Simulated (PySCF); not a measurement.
# 4,4-dimethyl-1-pentene (C₇H₁₄): runs on many settings

Aim: see how 4,4-dimethyl-1-pentene (C₇H₁₄) (`C=CCC(C)(C)C`) answers to the choice of functional, basis, grid and SCF options, and what happens with inputs that are wrong on purpose.

Computed with PySCF 2.14.0, with density-fitted response routines of our own, on a single molecule, in the gas phase or a continuum. Atoms are numbered from 0 throughout.

**1. The molecule as given**

21 atoms, charge 0, multiplicity 1; geometry from: GFN2-xTB.

Bonds of the start (Å): C0–C1 1.32, C1–C2 1.49, C2–C3 1.54, C3–C4 1.53, C3–C5 1.53, C3–C6 1.53, C0–H7 1.08, C0–H8 1.08, C1–H9 1.08, C2–H10 1.09, C2–H11 1.09, C4–H12 1.09, C4–H13 1.09, C4–H14 1.09, C5–H15 1.09, C5–H16 1.09, C5–H17 1.09, C6–H18 1.09, C6–H19 1.09, C6–H20 1.09.

**2. NMR shieldings: PBE0/pcSseg-1**

What the job is given:

```
{"job": {"kind": "nmr", "xc": "PBE0", "basis": "pcSseg-1"}, "charge": 0, "multiplicity": 1}
C      2.659163     0.949095    -0.631659
C      1.878247    -0.026348    -0.206167
C      0.753237     0.152079     0.761437
C     -0.637833    -0.158382     0.167600
C     -1.692262     0.092051     1.249069
C     -0.725666    -1.618118    -0.282612
C     -0.904882     0.762123    -1.024245
H      3.464874     0.775393    -1.325134
H      2.528850     1.966967    -0.301060
H      2.043637    -1.037367    -0.554148
H      0.754579     1.181404     1.127233
H      0.917966    -0.510776     1.616347
H     -1.523355    -0.554282     2.107819
H     -2.688243    -0.109824     0.861143
H     -1.661177     1.125969     1.585887
H     -0.467227    -2.289480     0.533627
H     -1.738747    -1.848974    -0.605461
H     -0.056063    -1.811711    -1.116390
H     -1.893928     0.572444    -1.436186
H     -0.853144     1.805641    -0.721085
H     -0.166946     0.599037    -1.806487
```

With the program's defaults for keys left out, this is: GIAO PBE0/pcSseg-1 NMR shielding, non-relativistic, gas phase.

The run is started by

```
$ OMP_NUM_THREADS=1 python probes_run.py task.json out
```

One launch serves the whole session: the jobs run in the order shown.

What it wrote:

```text
coarse grid: 16288 points
cycle   1  E = -274.6670744203  dE =  5.586e-01  |g| = 4.831e-01  |ddm| = 3.802e+00
cycle   2  E = -274.6591317766  dE =  7.943e-03  |g| = 5.234e-01  |ddm| = 8.995e-01
cycle   3  E = -274.7316897507  dE = -7.256e-02  |g| = 4.176e-02  |ddm| = 4.959e-01
cycle   4  E = -274.7319046221  dE = -2.149e-04  |g| = 2.906e-02  |ddm| = 6.721e-02
cycle   5  E = -274.7321044297  dE = -1.998e-04  |g| = 6.568e-03  |ddm| = 2.710e-02
cycle   6  E = -274.7321145017  dE = -1.007e-05  |g| = 1.983e-03  |ddm| = 6.559e-03
cycle   7  E = -274.7321154404  dE = -9.387e-07  |g| = 1.734e-04  |ddm| = 1.611e-03
final grid: 153664 points
cycle   8  E = -274.7777942272  dE = -8.640e-05  |g| = 1.034e-02  |ddm| = 5.313e-02
cycle   9  E = -274.7777857041  dE =  8.523e-06  |g| = 1.181e-02  |ddm| = 2.033e-02
cycle  10  E = -274.7778221544  dE = -3.645e-05  |g| = 1.368e-03  |ddm| = 1.151e-02
cycle  11  E = -274.7778225814  dE = -4.269e-07  |g| = 4.243e-04  |ddm| = 1.564e-03
cycle  12  E = -274.7778226224  dE = -4.105e-08  |g| = 1.340e-04  |ddm| = 3.875e-04
cycle  13  E = -274.7778226266  dE = -4.172e-09  |g| = 3.329e-05  |ddm| = 1.310e-04
cycle  14  E = -274.7778226268  dE = -2.595e-10  |g| = 3.414e-06  |ddm| = 3.001e-05
converged SCF energy = -274.7778226268

GIAO shielding tensors (ppm)
atom      isotropic    diamagn.    paramagn.     s11        s22        s33       span
  0 C       63.395     253.478    -190.083    -49.606     83.819    155.972    205.578
  1 C       41.091     256.585    -215.493    -83.282     42.680    163.876    247.159
  2 C      133.458     248.617    -115.160    116.861    130.878    152.634     35.773
  3 C      154.021     245.480     -91.459    150.216    153.842    158.006      7.790
  4 C      152.568     247.636     -95.068    132.717    138.071    186.917     54.200
  5 C      157.744     248.844     -91.100    139.076    147.887    186.270     47.194
  6 C      157.211     248.783     -91.572    140.543    148.323    182.768     42.225
  7 H       26.336      28.941      -2.605     23.105     25.269     30.634      7.529
  8 H       26.335      31.753      -5.417     22.535     25.587     30.884      8.349
  9 H       25.430      32.560      -7.130     22.233     24.182     29.876      7.643
 10 H       29.886      34.215      -4.329     26.031     29.410     34.216      8.185
 11 H       29.533      32.709      -3.176     26.018     28.870     33.711      7.693
 12 H       30.668      31.297      -0.629     27.139     28.183     36.683      9.544
 13 H       30.705      31.263      -0.558     27.117     28.107     36.892      9.775
 14 H       30.783      31.421      -0.638     26.973     28.426     36.950      9.977
 15 H       30.877      32.022      -1.145     27.426     27.948     37.258      9.833
 16 H       30.828      31.787      -0.959     27.132     28.554     36.796      9.664
 17 H       30.500      32.299      -1.799     26.123     29.069     36.308     10.185
 18 H       30.950      32.073      -1.123     27.300     28.657     36.893      9.593
 19 H       31.102      32.579      -1.477     27.666     28.281     37.359      9.692
 20 H       30.417      32.366      -1.949     26.104     29.755     35.392      9.289
```

Wall time 32 s (1 thread of Arm Neoverse V1, shared host); peak memory 0.85 GiB.

Shifts follow as δ = σ(reference) − σ, with reference shieldings (ppm) from runs at the same level and on the same kind of geometry: ¹H TMS 31.72, ¹³C TMS 186.9. The references are single molecules in the gas phase. Atoms listed in one row are averaged.

```csv
atoms,environment,σ (ppm),δ (ppm),δ scaled to CDCl3
C1,alkene CH,41.1,145.8,140.4
C0,terminal =CH2 carbon,63.4,123.5,118.7
C2,allylic sp3 CH2,133.5,53.5,50.3
C3,quaternary sp3 carbon,154.0,32.9,30.2
"C4, C5, C6",methyl carbon,155.8,31.1,28.4
H9,hydrogen on an alkene CH,25.43,6.29,6.03
H8,hydrogen on a terminal =CH2 carbon,26.34,5.38,5.18
H7,hydrogen on a terminal =CH2 carbon,26.34,5.38,5.18
"H10, H11",hydrogen on an allylic sp3 CH2,29.71,2.01,2.00
"H12, H13, H14, H15, H16 and 4 more",hydrogen on a methyl carbon,30.76,0.96,1.01
```

The scaled column applies a straight-line fit of computed shieldings to shifts measured in CDCl3 (root-mean-square error 0.16 ppm for H, 1.9 ppm for C).

The run also stored atomic charges by several schemes (e):

```
     atoms  Mulliken    IAO  Hirshfeld  ESP fit
        C0     -0.13  -0.33      -0.11    -0.51
        C1     -0.25  -0.13      -0.03    -0.01
        C2     -0.06  -0.26      -0.07    -0.34
        C3     -0.65   0.06       0.03     0.73
C4, C5, C6     -0.14  -0.42      -0.12    -0.56
```

Mayer bond orders: C0–C1 1.99, C1–C2 1.04, C2–C3 0.98, C3–C4 1.03, C3–C5 1.00, C3–C6 1.01.

**3. Excited states and response: PBE0/def2-SVPD**

Settings changed since step 2:

```diff
@@ -1,2 +1,2 @@
-{"job": {"kind": "nmr", "xc": "PBE0", "basis": "pcSseg-1"}, "charge": 0, "multiplicity": 1}
+{"job": {"kind": "uv", "xc": "PBE0", "basis": "def2-SVPD", "nstates": 6, "ntriplets": 2}, "charge": 0, "multiplicity": 1}
 C      2.659163     0.949095    -0.631659
```

Method: TDDFT PBE0/def2-SVPD, vertical, gas phase, core orbitals frozen in the response.

What it wrote:

```text
coarse grid: 16288 points
cycle   1  E = -274.5259070832  dE =  4.904e-01  |g| = 4.627e-01  |ddm| = 1.130e+01
cycle   2  E = -274.5172853693  dE =  8.622e-03  |g| = 5.058e-01  |ddm| = 3.768e+00
cycle   3  E = -274.5869734585  dE = -6.969e-02  |g| = 4.320e-02  |ddm| = 1.551e+00
cycle   4  E = -274.5872067213  dE = -2.333e-04  |g| = 3.072e-02  |ddm| = 1.889e-01
cycle   5  E = -274.5874345264  dE = -2.278e-04  |g| = 6.805e-03  |ddm| = 7.309e-02
cycle   6  E = -274.5874458670  dE = -1.134e-05  |g| = 1.894e-03  |ddm| = 1.735e-02
cycle   7  E = -274.5874467379  dE = -8.709e-07  |g| = 1.946e-04  |ddm| = 5.118e-03
final grid: 153664 points
cycle   8  E = -274.6322849094  dE = -1.008e-04  |g| = 9.812e-03  |ddm| = 4.733e-01
cycle   9  E = -274.6322773488  dE =  7.561e-06  |g| = 1.116e-02  |ddm| = 1.016e-01
cycle  10  E = -274.6323108232  dE = -3.347e-05  |g| = 1.337e-03  |ddm| = 3.397e-02
cycle  11  E = -274.6323112409  dE = -4.176e-07  |g| = 4.381e-04  |ddm| = 4.120e-03
cycle  12  E = -274.6323112858  dE = -4.497e-08  |g| = 1.367e-04  |ddm| = 1.609e-03
cycle  13  E = -274.6323112903  dE = -4.427e-09  |g| = 3.884e-05  |ddm| = 5.153e-04
cycle  14  E = -274.6323112906  dE = -3.656e-10  |g| = 4.147e-06  |ddm| = 1.435e-04
converged SCF energy = -274.6323112906

Static polarisability (au): isotropic 85.880, principal 76.070 79.995 101.575

Singlet excitations
state   eV       nm        f      main configurations
  1   7.0774    175.2   0.05879   H->L+1 0.65, H->L 0.26
  2   7.3023    169.8   0.31384   H->L 0.66, H->L+1 0.21
  3   7.6470    162.1   0.00311   H->L+2 0.87
  4   7.7326    160.3   0.02664   H-1->L 0.51, H->L+3 0.32
  5   7.7500    160.0   0.03507   H->L+3 0.51, H-1->L 0.30
  6   8.1758    151.6   0.00691   H-2->L 0.90

Triplet excitations (Tamm-Dancoff, eV): 4.4276 7.0010
```

Wall time 58 s (1 thread of Arm Neoverse V1, shared host); peak memory 1 GiB.

The orbitals next to the gap, with their largest atomic shares:

```
orbital     eV                      atoms
 HOMO−3  -9.29  C3 20 %, C2 17 %, C6 14 %
 HOMO−2  -9.05  C3 23 %, C5 22 %, C6 14 %
 HOMO−1  -8.87  C4 20 %, C3 18 %, C1 10 %
   HOMO  -7.38   C0 37 %, C1 32 %, C2 8 %
   LUMO   0.33   C0 32 %, C1 31 %, H8 6 %
 LUMO+1   0.75   C4 10 %, C5 10 %, C6 9 %
 LUMO+2   1.43  H9 16 %, C5 11 %, H17 9 %
```

With each of the 6 states as a Gaussian band of 0.4 eV half-width at 1/e, the curve within the window shown has maxima at 170 nm (ε 15,000) L/(mol cm). Beyond the last state computed it falls off for lack of states. The curve at chosen wavelengths:

nm, ε (L/mol/cm) and a bar:
```
      146        250 
      148        471 
      150        829 #
      151       1079 ##
      153       1756 ###
      155       2723 #####
      157       4046 ########
      159       5775 ###########
      160       6792 #############
      162       9068 ##################
      164      11446 ######################
      166      13535 ###########################
      168      14899 #############################
      169      15202 ##############################
      171      14971 ##############################
      173      13709 ###########################
      175      11710 #######################
      177       9370 ##################
      178       8189 ################
      180       5989 ############
      182       4148 ########
      184       2732 #####
      186       1718 ###
      187       1340 ##
      189        790 #
      191        449
```

Further results of this job:

```
           property  computed
  dipole moment (D)      0.33
polarisability (Å³)     12.73
 HOMO–LUMO gap (eV)      7.70
      −ε(HOMO) (eV)      7.38
```

**4. Indirect couplings: HCTH407/ANO-RCC-VDZP**

Settings changed since step 3:

```diff
@@ -1,2 +1,2 @@
-{"job": {"kind": "uv", "xc": "PBE0", "basis": "def2-SVPD", "nstates": 6, "ntriplets": 2}, "charge": 0, "multiplicity": 1}
+{"job": {"kind": "j", "xc": "HCTH407", "basis": "ANO-RCC-VDZP", "scf": {"diis": false, "max_cycle": 65}}, "charge": 0, "multiplicity": 1}
 C      2.659163     0.949095    -0.631659
```

Level: HCTH407/ANO-RCC-VDZP indirect spin-spin coupling, non-relativistic, gas phase.

What it wrote:

```text
final grid: 153664 points
cycle   1  E = -275.1005934847  dE =  3.163e-01  |g| = 6.974e-01  |ddm| = 5.984e+00
cycle   2  E = -274.9309279327  dE =  1.697e-01  |g| = 1.043e+00  |ddm| = 2.563e+00
cycle   3  E = -274.5827396778  dE =  3.482e-01  |g| = 1.564e+00  |ddm| = 3.320e+00
cycle   4  E = -272.8418552540  dE =  1.741e+00  |g| = 2.878e+00  |ddm| = 7.647e+00
cycle   5  E = -264.5764159146  dE =  8.265e+00  |g| = 5.931e+00  |ddm| = 1.041e+01
cycle   6  E = -173.3847094461  dE =  9.119e+01  |g| = 1.300e+01  |ddm| = 6.384e+01
cycle   7  E = -123.1029294510  dE =  5.028e+01  |g| = 1.667e+01  |ddm| = 7.198e+01
cycle   8  E = 12.2467405538  dE =  1.353e+02  |g| = 1.782e+01  |ddm| = 1.408e+02
cycle   9  E = -52.2169713618  dE = -6.446e+01  |g| = 1.601e+01  |ddm| = 1.630e+02
cycle  10  E = 73.0371898638  dE =  1.253e+02  |g| = 1.851e+01  |ddm| = 1.386e+02
[... 45 cycles left out ...]
cycle  56  E = 74.5067278176  dE =  1.148e+02  |g| = 1.875e+01  |ddm| = 1.265e+02
cycle  57  E = -40.2740714076  dE = -1.148e+02  |g| = 1.583e+01  |ddm| = 1.265e+02
cycle  58  E = 74.5067278176  dE =  1.148e+02  |g| = 1.875e+01  |ddm| = 1.265e+02
cycle  59  E = -40.2740714076  dE = -1.148e+02  |g| = 1.583e+01  |ddm| = 1.265e+02
cycle  60  E = 74.5067278176  dE =  1.148e+02  |g| = 1.875e+01  |ddm| = 1.265e+02
cycle  61  E = -40.2740714076  dE = -1.148e+02  |g| = 1.583e+01  |ddm| = 1.265e+02
cycle  62  E = 74.5067278175  dE =  1.148e+02  |g| = 1.875e+01  |ddm| = 1.265e+02
cycle  63  E = -40.2740714076  dE = -1.148e+02  |g| = 1.583e+01  |ddm| = 1.265e+02
cycle  64  E = 74.5067278176  dE =  1.148e+02  |g| = 1.875e+01  |ddm| = 1.265e+02
cycle  65  E = -40.2740714076  dE = -1.148e+02  |g| = 1.583e+01  |ddm| = 1.265e+02
SCF not converged, last energy = -40.2740714076
```

It took 7.6 min on 1 thread of Arm Neoverse V1, shared host; peak memory 0.62 GiB.

Diagnosis: The SCF swings between two densities 114.78 Eh apart: plain iteration without DIIS overshoots. The remedy is to turn DIIS on. Numbers printed on the way are no properties of the molecule.

(Part 1 of 2 ends here.)
